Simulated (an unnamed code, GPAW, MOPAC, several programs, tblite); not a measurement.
# Many methods on one cell: CSnHF (chair-type functionalised monolayer)

CSnHF (chair-type functionalised monolayer), relaxed with r2SCAN in the unnamed code, was computed with several methods. In-plane lattice: a = 3.605 Å, b = 3.605 Å, γ = 120.0°; thickness between the outer nuclei 3.60 Å. C is surrounded by 1 H at 1.10 Å and 3 Sn at 2.17 Å; Sn is surrounded by 1 F at 1.90 Å and 3 C at 2.17 Å; H is surrounded by 1 C at 1.10 Å; F is surrounded by 1 Sn at 1.90 Å. No spin polarisation. The prototype was imposed, so other structures may be more stable.

```cif
data_structure
_symmetry_space_group_name_H-M 'P 1'
_symmetry_Int_Tables_number 1
_cell_length_a 3.6050
_cell_length_b 3.6050
_cell_length_c 30.8313
_cell_angle_alpha 90.000
_cell_angle_beta 90.000
_cell_angle_gamma 120.000
_cell_volume 347.00
loop_
_atom_site_label
_atom_site_type_symbol
_atom_site_fract_x
_atom_site_fract_y
_atom_site_fract_z
_atom_site_occupancy
C1 C 0.33333 0.66667 0.33460 1
Sn1 Sn 0.66667 0.33333 0.31502 1
H1 H 0.33333 0.66667 0.37025 1
F1 F 0.66667 0.33333 0.25352 1
```
The sheet repeats along a and b alone.

Gaps and times are for a single point on this cell. Times are rough, from shared hosts (Arm Neoverse V1), and each method has its own mesh and cell size. PM6 (MOPAC), PM7 (MOPAC), GFN1-xTB (tblite), GFN2-xTB (tblite) treat a cluster of cells at its zone centre, which samples few k points: where these miss a band edge, the gap comes out too large for that reason alone. Gaps from k meshes are read at a limited set of points (mesh, symmetry points, PBE's band edges), so each method's own least gap may be somewhat smaller. xTB and the PM methods were fitted mostly to molecules, and can miss a solid's gap by electronvolts. Minimal bases can be far off for gaps. GLLB-SC's gap includes the derivative discontinuity. d marks a direct gap, i an indirect one (no mark: not told apart), a dash a value that wasn't computed or didn't pass its checks.

```json
{"method": "PM7 (MOPAC)", "kind": "semi-empirical", "gap (eV)": "9.66", "atoms computed": "36"}
{"method": "PM6 (MOPAC)", "kind": "semi-empirical", "gap (eV)": "9.59", "atoms computed": "36"}
{"method": "GFN1-xTB (tblite)", "kind": "tight binding", "gap (eV)": "1.83", "atoms computed": "36"}
{"method": "GFN2-xTB (tblite)", "kind": "tight binding", "gap (eV)": "1.53", "atoms computed": "36"}
{"method": "light PBE (260 eV and a coarse mesh)", "kind": "light plane-wave", "gap (eV)": "1.91 d", "atoms computed": "4", "processor time": "4.6 s"}
{"method": "PBE/single zeta (GPAW)", "kind": "small basis", "gap (eV)": "2.59 d", "atoms computed": "4"}
{"method": "PBE", "kind": "semilocal", "gap (eV)": "1.96 d", "atoms computed": "4", "processor time": "18 s"}
{"method": "r2SCAN", "kind": "semilocal", "gap (eV)": "2.28 d", "atoms computed": "4", "processor time": "42 s"}
{"method": "GLLB-SC (GPAW)", "kind": "model potential", "gap (eV)": "3.34", "atoms computed": "4"}
```

Against r2SCAN (2.28 eV) and with closed or daggered gaps left aside, the nearest gap at the points sampled is that of PBE/single zeta (GPAW) (+0.31 eV) and the farthest that of PM7 (MOPAC) (+7.38 eV). r2SCAN is only a yardstick of convenience: semilocal gaps usually lie below measured ones, which GLLB-SC and hybrids aim to mend.

Spin-orbit coupling is left out, which matters wherever the heavy atoms make up the band edges.
